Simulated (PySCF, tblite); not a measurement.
# C₆H₁₇BNP: geometry, infrared bands and NMR shifts

Aim: predict the infrared bands and NMR shifts of C₆H₁₇BNP (`N[B@@H-]([PH3+])C1CCCCC1`).

Computed with tblite 0.8.0 and PySCF 2.14.0, with density-fitted response routines of our own, on a single molecule in the gas phase. Atoms count from 0, in the outputs and in this text.

### Step 1. The molecule as given

26 atoms, charge 0, multiplicity 1; geometry from: force field or distance geometry start.

Bonds of the start (Å): N0–B1 1.53, B1–P2 1.91, B1–C3 1.63, C3–C4 1.54, C4–C5 1.53, C5–C6 1.54, C6–C7 1.53, C7–C8 1.54, C8–C3 1.55, N0–H9 1.04, N0–H10 1.06, B1–H11 1.20, P2–H12 1.40, P2–H13 1.41, P2–H14 1.40, C3–H15 1.13, C4–H16 1.12, C4–H17 1.10, C5–H18 1.12, C5–H19 1.12, C6–H20 1.11, C6–H21 1.11, C7–H22 1.12, C7–H23 1.11, C8–H24 1.11, C8–H25 1.11.

### Step 2. Relaxing the molecule with GFN2-xTB

What the job is given:

```
{"job": {"kind": "relax", "xc": "GFN2-xTB", "basis": "xTB"}, "charge": 0, "multiplicity": 1}
N     -2.102300     0.619000    -1.346200
B     -1.861400     0.071900     0.057900
P     -2.680100    -1.639100     0.246300
C     -0.260600    -0.041800     0.370400
C      0.355800     1.334200     0.672100
C      1.844300     1.213400     0.996200
C      2.610700     0.508100    -0.131500
C      2.008800    -0.867500    -0.414800
C      0.516000    -0.759200    -0.756900
H     -1.840400     1.628500    -1.344500
H     -3.145000     0.603100    -1.516500
H     -2.363300     0.792400     0.870600
H     -2.460100    -2.395500    -0.907500
H     -4.071300    -1.459300     0.408000
H     -2.170100    -2.302500     1.363900
H     -0.157600    -0.660700     1.314700
H      0.239800     2.006300    -0.214100
H     -0.162200     1.804800     1.527100
H      1.974800     0.652100     1.954500
H      2.281400     2.231100     1.152500
H      2.578200     1.135000    -1.044000
H      3.672600     0.383900     0.170700
H      2.141000    -1.526300     0.477700
H      2.531900    -1.342000    -1.276400
H      0.402400    -0.187200    -1.707200
H      0.095500    -1.779900    -0.909700
```

On the command line:

```console
> OMP_NUM_THREADS=1 python probes_run.py task.json out
```

One launch serves the whole session: the jobs run in the order shown.

The program printed:

```text
step      E/eV     max force
  0    -766.44573    1.677
  1    -766.63095    0.919
  2    -766.77327    0.925
  3    -766.86988    0.709
  4    -766.92667    0.527
  5    -766.95678    0.439
  6    -766.98763    0.464
  7    -767.00567    0.359
  8    -767.02062    0.248
  9    -767.03395    0.187
 10    -767.04722    0.256
 11    -767.05647    0.228
 12    -767.06178    0.181
 13    -767.06698    0.203
 14    -767.07530    0.253
 15    -767.08805    0.361
 16    -767.10375    0.461
 17    -767.11989    0.407
 18    -767.13576    0.280
 19    -767.15098    0.354
 20    -767.18284    0.743
 21    -767.22284    1.047
 22    -767.12355    2.801
 23    -767.30371    0.817
 24    -767.35698    0.826
 25    -767.40660    2.490
 26    -767.50056    0.826
 27    -767.54096    0.578
 28    -767.58095    1.023
 29    -767.60388    0.418
 30    -767.61920    0.321
 31    -767.65959    0.330
 32    -767.67278    0.249
 33    -767.68637    0.215
 34    -767.69537    0.237
 35    -767.70705    0.294
 36    -767.71827    0.290
 37    -767.73045    0.239
 38    -767.74206    0.236
 39    -767.75273    0.235
 40    -767.76122    0.170
 41    -767.76776    0.151
 42    -767.77300    0.151
 43    -767.77733    0.144
 44    -767.78048    0.109
 45    -767.78254    0.103
 46    -767.78422    0.084
 47    -767.78576    0.085
 48    -767.78695    0.075
 49    -767.78791    0.081
 50    -767.78891    0.081
 51    -767.79010    0.072
 52    -767.79132    0.075
 53    -767.79227    0.063
 54    -767.79300    0.090
 55    -767.79377    0.063
 56    -767.79458    0.072
 57    -767.79523    0.054
 58    -767.79572    0.050
 59    -767.79621    0.045
 60    -767.79687    0.057
 61    -767.79767    0.069
 62    -767.79840    0.049
 63    -767.79899    0.051
 64    -767.79960    0.049
 65    -767.80028    0.061
 66    -767.80098    0.074
 67    -767.80158    0.077
 68    -767.80213    0.080
 69    -767.80271    0.067
 70    -767.80334    0.055
 71    -767.80390    0.064
 72    -767.80437    0.071
 73    -767.80484    0.070
 74    -767.80540    0.054
 75    -767.80597    0.047
 76    -767.80640    0.036
 77    -767.80670    0.039
 78    -767.80698    0.045
 79    -767.80734    0.041
 80    -767.80786    0.046
 81    -767.80859    0.051
 82    -767.80960    0.070
 83    -767.81087    0.087
 84    -767.81224    0.091
 85    -767.81387    0.088
 86    -767.81560    0.118
 87    -767.81807    0.092
 88    -767.82041    0.109
 89    -767.82274    0.106
 90    -767.82441    0.168
 91    -767.82691    0.107
 92    -767.82977    0.128
 93    -767.82910    0.334
 94    -767.83325    0.168
 95    -767.83467    0.110
 96    -767.83614    0.098
 97    -767.83769    0.143
 98    -767.83884    0.132
 99    -767.84057    0.102
100    -767.84308    0.103
101    -767.84643    0.120
102    -767.84874    0.173
103    -767.85086    0.127
104    -767.85311    0.108
105    -767.85550    0.099
106    -767.85777    0.108
107    -767.86080    0.103
108    -767.86368    0.189
109    -767.86542    0.148
110    -767.86819    0.090
111    -767.87042    0.091
112    -767.87219    0.102
113    -767.87386    0.070
114    -767.87500    0.082
115    -767.87639    0.081
116    -767.87801    0.075
117    -767.87940    0.072
118    -767.88038    0.066
119    -767.88127    0.061
120    -767.88219    0.063
121    -767.88303    0.053
122    -767.88368    0.077
123    -767.88424    0.065
124    -767.88496    0.067
125    -767.88603    0.066
126    -767.88706    0.076
127    -767.88812    0.072
128    -767.88915    0.072
129    -767.89019    0.108
130    -767.89120    0.090
131    -767.89204    0.096
132    -767.89279    0.076
133    -767.89367    0.077
134    -767.89502    0.094
135    -767.89667    0.083
136    -767.89772    0.065
137    -767.89850    0.065
138    -767.89911    0.059
139    -767.89970    0.054
140    -767.90027    0.057
141    -767.90077    0.039
142    -767.90113    0.036
143    -767.90136    0.029
144    -767.90157    0.036
145    -767.90181    0.035
146    -767.90208    0.040
147    -767.90236    0.036
148    -767.90260    0.032
149    -767.90283    0.036
150    -767.90308    0.030
151    -767.90333    0.029
152    -767.90357    0.028
153    -767.90375    0.025
154    -767.90391    0.022
155    -767.90403    0.027
156    -767.90413    0.021
157    -767.90419    0.021
158    -767.90425    0.021
159    -767.90432    0.020
160    -767.90441    0.023
161    -767.90454    0.031
162    -767.90471    0.032
163    -767.90488    0.028
164    -767.90501    0.019
165    -767.90512    0.020
166    -767.90520    0.022
167    -767.90527    0.018
168    -767.90532    0.016
169    -767.90535    0.016
170    -767.90538    0.013
171    -767.90541    0.015
172    -767.90544    0.009
```

Along the way: (not every step is listed)

```
step  energy from step 0 (eV)  largest force (eV/Å)
   0                   0.0000                1.6772
   1                  -0.1852                0.9192
   2                  -0.3275                0.9252
   3                  -0.4241                0.7091
   4                  -0.4809                0.5271
   5                  -0.5110                0.4391
   6                  -0.5419                0.4640
   7                  -0.5599                0.3587
   8                  -0.5749                0.2485
  23                  -0.8580                0.8169
  38                  -1.2963                0.2361
  53                  -1.3465                0.0628
  68                  -1.3564                0.0800
  83                  -1.3651                0.0866
  98                  -1.3931                0.1324
 113                  -1.4281                0.0703
 128                  -1.4434                0.0721
 143                  -1.4556                0.0295
 158                  -1.4585                0.0207
 167                  -1.4595                0.0176
 168                  -1.4596                0.0158
 169                  -1.4596                0.0156
 170                  -1.4597                0.0126
 171                  -1.4597                0.0145
 172                  -1.4597                0.0094
```

Distances of close pairs at the start and the end, largest changes first:

```
  bond  before (Å)  after (Å)  change (Å)
 B1–P2       1.906      3.645      +1.739
 N0–B1       1.526      1.380      -0.146
N0–H10       1.057      1.006      -0.050
 B1–C3       1.635      1.597      -0.038
 N0–H9       1.043      1.007      -0.036
C3–H15       1.134      1.099      -0.034
C5–H19       1.119      1.093      -0.025
C4–H16       1.118      1.093      -0.025
```

The final coordinates are the input of the step that follows.

### Step 3. Infrared spectrum with GFN2-xTB

What the job is given:

```
{"job": {"kind": "ir", "xc": "GFN2-xTB", "basis": "xTB"}, "charge": 0, "multiplicity": 1}
N     -2.428882     0.526858    -0.962597
B     -1.742421     0.881502     0.181247
P     -2.804734    -2.515885    -0.603762
C     -0.224345     0.441623     0.410347
C      0.667256     1.648177     0.741281
C      2.089082     1.211453     1.085382
C      2.700549     0.412093    -0.061006
C      1.823974    -0.791098    -0.393177
C      0.409692    -0.338087    -0.745342
H     -2.005116     0.032508    -1.731017
H     -3.384030     0.784866    -1.147369
H     -2.307678     1.500782     1.003915
H     -3.052434    -3.828713    -0.222840
H     -3.979863    -2.073672    -0.014203
H     -2.070938    -2.264684     0.543973
H     -0.205027    -0.212943     1.293471
H      0.694565     2.321008    -0.119627
H      0.239700     2.201608     1.579704
H      2.068169     0.591600     1.985393
H      2.707093     2.087679     1.298310
H      2.783868     1.051280    -0.943350
H      3.706748     0.080739     0.207698
H      1.785617    -1.459592     0.470895
H      2.257553    -1.349856    -1.226681
H      0.451241     0.298344    -1.633372
H     -0.200684    -1.214978    -0.983997
```

The program printed:

```text
mode    cm-1     km/mol
  1      27.0      0.05
  2      34.2      2.48
  3      60.7      5.11
  4      95.7      4.23
  5     107.9      0.48
  6     136.1      3.56
  7     148.9      5.87
  8     188.2     16.21
  9     193.3      4.91
 10     241.1      0.79
 11     293.4      0.79
 12     337.7      0.52
 13     401.8      0.42
 14     429.7      0.05
 15     469.7      1.66
 16     545.5      3.98
 17     587.4      1.24
 18     633.8    289.67
 19     782.8      0.96
 20     821.4     14.88
 21     825.9     12.50
 22     866.0     14.79
 23     887.3     11.28
 24     904.5      2.23
 25     930.9      4.82
 26     958.8      2.17
 27     978.5      2.45
 28     999.3     13.89
 29    1068.9      0.93
 30    1088.7     43.02
 31    1094.3      8.05
 32    1107.5      5.77
 33    1138.7     12.42
 34    1139.4      5.85
 35    1143.0      8.75
 36    1153.3      6.27
 37    1155.3      8.11
 38    1193.3      0.29
 39    1216.4      4.03
 40    1251.5      1.24
 41    1254.5      0.78
 42    1265.5      5.16
 43    1296.7      0.89
 44    1339.1      0.87
 45    1345.7      3.02
 46    1353.8      8.43
 47    1357.4      1.46
 48    1360.6      1.36
 49    1372.2    146.91
 50    1485.1      1.20
 51    1489.6      0.25
 52    1493.4      1.29
 53    1496.5      0.36
 54    1508.0      1.50
 55    1535.4    107.75
 56    2283.9     69.66
 57    2381.1    151.73
 58    2399.6    164.72
 59    2596.0    177.40
 60    2883.8     49.59
 61    2934.2    103.46
 62    2950.0     20.34
 63    2952.1     22.72
 64    2956.2     11.32
 65    2959.3     28.95
 66    2962.1     54.63
 67    2970.3     44.13
 68    2975.7    132.33
 69    2978.3    201.32
 70    2980.6     79.09
 71    3471.3      2.48
 72    3507.6      0.17
```

The strongest bands and the atoms that carry them (share of the mass-weighted mode):

```
cm⁻¹  km/mol                                   atoms
 634   289.7              H9 43 %, H10 33 %, N0 18 %
1372   146.9              B1 58 %, N0 14 %, H10 12 %
1535   107.8              H9 36 %, H10 34 %, N0 19 %
2381   151.7                      H12 52 %, H13 39 %
2400   164.7                      H14 68 %, H13 26 %
2596   177.4                                H11 92 %
2976   132.3  H21 29 %, H22 19 %, H18 15 %, H23 14 %
2978   201.3                      H20 54 %, H18 15 %
```

The optimised geometry no longer has the bonds of the starting formula, so what follows describes that rearranged structure.

### Step 4. Shielding tensors: PBE0/pcSseg-1

Same as in step 3 but for these lines:

```diff
@@ -1,2 +1,2 @@
-{"job": {"kind": "ir", "xc": "GFN2-xTB", "basis": "xTB"}, "charge": 0, "multiplicity": 1}
+{"job": {"kind": "nmr", "xc": "PBE0", "basis": "pcSseg-1"}, "charge": 0, "multiplicity": 1}
 N     -2.428882     0.526858    -0.962597
```

Method: GIAO PBE0/pcSseg-1 NMR shielding, non-relativistic, gas phase.

The program printed:

```text
coarse grid: 20832 points
cycle   1  E = -659.1556482722  dE =  7.436e-01  |g| = 5.251e-01  |ddm| = 4.302e+00
cycle   2  E = -659.1334043377  dE =  2.224e-02  |g| = 6.271e-01  |ddm| = 1.101e+00
cycle   3  E = -659.2306583290  dE = -9.725e-02  |g| = 6.390e-02  |ddm| = 6.233e-01
cycle   4  E = -659.2315469210  dE = -8.886e-04  |g| = 1.915e-02  |ddm| = 7.904e-02
cycle   5  E = -659.2316309325  dE = -8.401e-05  |g| = 6.762e-03  |ddm| = 2.184e-02
cycle   6  E = -659.2316401642  dE = -9.232e-06  |g| = 2.314e-03  |ddm| = 6.997e-03
final grid: 192704 points
cycle   7  E = -659.2844744734  dE = -8.806e-05  |g| = 1.131e-02  |ddm| = 4.821e-02
cycle   8  E = -659.2844552129  dE =  1.926e-05  |g| = 1.442e-02  |ddm| = 2.427e-02
cycle   9  E = -659.2845078884  dE = -5.268e-05  |g| = 8.525e-04  |ddm| = 1.362e-02
cycle  10  E = -659.2845080514  dE = -1.630e-07  |g| = 1.949e-04  |ddm| = 1.141e-03
cycle  11  E = -659.2845080586  dE = -7.258e-09  |g| = 9.241e-05  |ddm| = 2.314e-04
cycle  12  E = -659.2845080603  dE = -1.693e-09  |g| = 2.561e-05  |ddm| = 7.650e-05
cycle  13  E = -659.2845080605  dE = -1.544e-10  |g| = 3.535e-06  |ddm| = 2.387e-05
converged SCF energy = -659.2845080605

GIAO shielding tensors (ppm)
atom      isotropic    diamagn.    paramagn.     s11        s22        s33       span
  0 N      144.821     318.509    -173.688     40.480    170.689    223.294    182.814
  1 B       58.851     195.811    -136.960     15.803     45.558    115.193     99.390
  2 P      599.899     967.037    -367.138    554.450    611.891    633.357     78.908
  3 C      152.393     251.044     -98.651    135.049    151.968    170.161     35.112
  4 C      154.417     247.791     -93.374    148.388    157.081    157.782      9.395
  5 C      153.822     246.617     -92.795    147.523    155.184    158.758     11.235
  6 C      155.470     247.502     -92.032    151.155    156.076    159.178      8.022
  7 C      155.109     246.468     -91.359    148.892    156.717    159.717     10.825
  8 C      155.603     250.832     -95.229    149.011    156.183    161.615     12.603
  9 H       27.369      33.530      -6.160     24.538     27.206     30.363      5.825
 10 H       27.452      29.827      -2.375     23.253     24.728     34.375     11.122
 11 H       26.903      31.666      -4.763     25.263     26.550     28.895      3.631
 12 H       30.207      29.034       1.173     24.871     26.080     39.669     14.798
 13 H       30.261      29.605       0.656     25.016     28.403     37.364     12.348
 14 H       30.481      32.387      -1.906     25.290     29.048     37.104     11.814
 15 H       31.083      34.962      -3.878     27.988     30.074     35.187      7.199
 16 H       30.905      32.108      -1.202     27.018     29.773     35.925      8.907
 17 H       29.761      31.342      -1.581     24.506     28.431     36.346     11.839
 18 H       30.425      30.580      -0.155     26.984     28.344     35.946      8.961
 19 H       29.845      28.533       1.312     24.883     27.670     36.981     12.098
 20 H       30.528      30.362       0.166     27.074     28.325     36.185      9.111
 21 H       29.909      28.480       1.429     24.991     27.646     37.090     12.098
 22 H       30.512      31.826      -1.314     26.735     29.177     35.626      8.891
 23 H       29.856      30.367      -0.511     24.604     28.315     36.648     12.044
 24 H       30.879      34.625      -3.745     26.873     30.620     35.146      8.273
 25 H       29.605      34.870      -5.266     23.360     28.046     37.408     14.048
```

It took 3.4 min on 1 thread of Intel Xeon at 2.50GHz, shared host; peak memory 1.2 GiB.

Shifts follow as δ = σ(reference) − σ, with reference shieldings (ppm) from runs at the same level and on the same kind of geometry: 1H TMS 31.72, 13C TMS 186.9, 15N NH3 267.7, 31P H3PO4 318.4, 11B BF3·OEt2 100.1. The references are single molecules in the gas phase, so shifts against H2O, NH3, PH3, H3PO4 or CFCl3 are not on the usual liquid scales and can be off by tens of ppm. Each atom is listed at this fixed geometry, with no averaging over motion; a spectrum would average atoms that exchange fast.

```
atoms  σ (ppm)  δ (ppm)
   C3    152.4     34.5
   C5    153.8     33.1
   C4    154.4     32.5
   C7    155.1     31.8
   C6    155.5     31.5
   C8    155.6     31.3
  H11    26.90     4.81
   H9    27.37     4.35
  H10    27.45     4.26
  H25    29.60     2.11
  H17    29.76     1.96
  H19    29.84     1.87
  H23    29.86     1.86
  H21    29.91     1.81
  H12    30.21     1.51
  H13    30.26     1.46
  H18    30.42     1.29
  H14    30.48     1.24
  H22    30.51     1.20
  H20    30.53     1.19
  H24    30.88     0.84
  H16    30.91     0.81
  H15    31.08     0.63
   N0    144.8    122.9
   B1     58.9     41.2
   P2    599.9   -281.5
```

The run also stored atomic charges by several schemes (e):

```
atoms  Mulliken    IAO  Hirshfeld  ESP fit
   N0     -0.45  -0.52      -0.22    -0.55
   B1      0.36   0.12       0.13    -0.06
   P2     -0.14   0.02       0.05    -0.25
   C3     -0.48  -0.24      -0.10     0.32
   C4     -0.20  -0.24      -0.07    -0.18
   C5     -0.20  -0.25      -0.07    -0.05
   C6     -0.22  -0.25      -0.07    -0.11
   C7     -0.19  -0.25      -0.07    -0.01
   C8     -0.22  -0.25      -0.07     0.07
```

Mayer bond orders: N0–B1 1.37, B1–P2 0.01, B1–C3 0.93, C3–C4 1.02, C4–C5 1.05, C5–C6 1.04, C6–C7 1.04, C7–C8 1.05, C8–C3 1.03.

Ring of atoms C3, C4, C5, C6, C7, C8: NICS(0) -1.9, NICS(1) -2.3, NICS(1)zz 3.5 ppm (means of both faces).

### Step 5. Summary of results

| quantity | value |
| --- | --- |
| strongest single infrared mode (GFN2-xTB) | 634 cm⁻¹, 290 km/mol |
| zero-point energy (GFN2-xTB) | 139.7 kcal/mol |
| 13C shifts against TMS (PBE0/pcSseg-1) | 34.5, 33.1, 32.5, 31.8, 31.5, 31.3 ppm |
| 1H shifts against TMS (PBE0/pcSseg-1) | 4.81, 4.35, 4.26, 2.11, 1.96, 1.87, 1.86, 1.81, 1.51, 1.46, 1.29, 1.24, 1.20, 1.19 ppm and more |
| 15N shifts against NH3 (PBE0/pcSseg-1) | 122.9 ppm |
| 11B shifts against BF3·OEt2 (PBE0/pcSseg-1) | 41.2 ppm |
| 31P shifts against H3PO4 (PBE0/pcSseg-1) | -281.5 ppm |

In words: The optimisation took 172 steps and gained 1.460 eV; among the close pairs (by a distance rule), B1–P2 changed most, from 1.906 to 3.645 Å. No mode is imaginary among the 72: a minimum at this level. The strongest single mode, at 634 cm⁻¹, moves mainly H9 and H10. Unscaled tight-binding wavenumbers are off by several per cent, some by more. Its intensities can rank the bands wrongly. The structure rearranged or came apart on optimisation; the results belong to the end geometry, not to the formula as drawn. Shifts at one fixed geometry are not the observed spectrum, which averages over the motion. At PBE0/pcSseg-1: The widest tensor belongs to N0: span 183 ppm, with a paramagnetic part of -174 ppm.
